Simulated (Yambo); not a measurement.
CuF: optical spectrum with PBE

CuF:

```
Cu F
1.0
     2.47101    0.00000    0.00000
     0.00000    2.47101    0.00000
     0.00000    0.00000    3.41650
Cu F
1 1
Direct
  0.00000 0.00000 0.00000
  0.50000 0.50000 0.50000
```

The cell was built by a generator and needn't be a form met in nature.

```
Program                             : Yambo 5.3.0
Task                                : optical spectrum
Functional                          : PBE
Potentials or basis                 : PseudoDojo 0.4.1 SR PBE standard
Cutoff                              : 1252 eV
Density cutoff                      : 5007 eV
k mesh                              : 14 × 14 × 12
Occupations                         : fermi-dirac, width 0.05 eV
Spin                                : no spin polarisation
k mesh of the self-consistent run   : 14 × 14 × 12
Direction of the field or of q to 0 : y
Broadening                          : 0.3 eV
Kernel                              : Hartree (RPA with local fields)
Top of the energy range             : 20 eV
Energy points                       : 150
Correction of the levels            : none
Bands in the response               : 38
Cutoff of the response matrix       : 3 Ry
```

| Item | Value |
| --- | --- |
| Band gap on the k mesh, mean-field level | none (metal or under the smearing width) |

Dielectric function (along the field direction of the input):
| energy (eV) | real part | imaginary part |
| --- | --- | --- |
| 0.27 | 9.96 | 1.27 |
| 0.94 | 7.55 | 3.30 |
| 1.61 | 6.66 | 2.88 |
| 2.28 | 6.99 | 3.60 |
| 2.95 | 5.93 | 5.32 |
| 3.62 | 3.91 | 6.00 |
| 4.30 | 1.88 | 5.18 |
| 4.97 | 0.86 | 3.93 |
| 5.64 | 1.08 | 2.80 |
| 6.31 | 1.27 | 2.25 |
| 6.98 | 1.51 | 2.03 |
| 7.65 | 1.66 | 2.01 |
| 8.32 | 1.77 | 1.95 |
| 8.99 | 1.92 | 2.54 |
| 9.66 | 1.12 | 2.37 |
| 10.47 | 0.97 | 2.23 |
| 11.14 | 0.93 | 1.90 |
| 11.81 | 0.83 | 2.05 |
| 12.48 | 0.29 | 1.65 |
| 13.15 | 0.44 | 1.12 |
| 13.83 | 0.73 | 0.94 |
| 14.50 | 1.04 | 0.86 |
| 15.17 | 1.04 | 1.15 |
| 15.84 | 1.01 | 1.08 |
| 16.51 | 0.94 | 1.11 |
| 17.18 | 0.81 | 0.97 |
| 17.85 | 0.95 | 0.71 |
| 18.52 | 1.20 | 0.79 |
| 19.19 | 1.18 | 0.93 |
| 20.00 | 1.22 | 0.98 |

Run time: 2.1 min on 1 thread of Intel(R) Xeon(R) 6975P-C (Granite Rapids), on a shared host.

Caveat: the intraband (Drude) term of the metal is left out; the ground state has no gap, which makes the many-body step unreliable; these spectra lack excitons; the run has no spin polarisation; semilocal functionals often make such compounds metallic where correlation or magnetic order opens a gap, which also shifts bond lengths. With open d or f shells a metallic result of PBE can be an artefact of self-interaction; +U or a hybrid may open a gap.
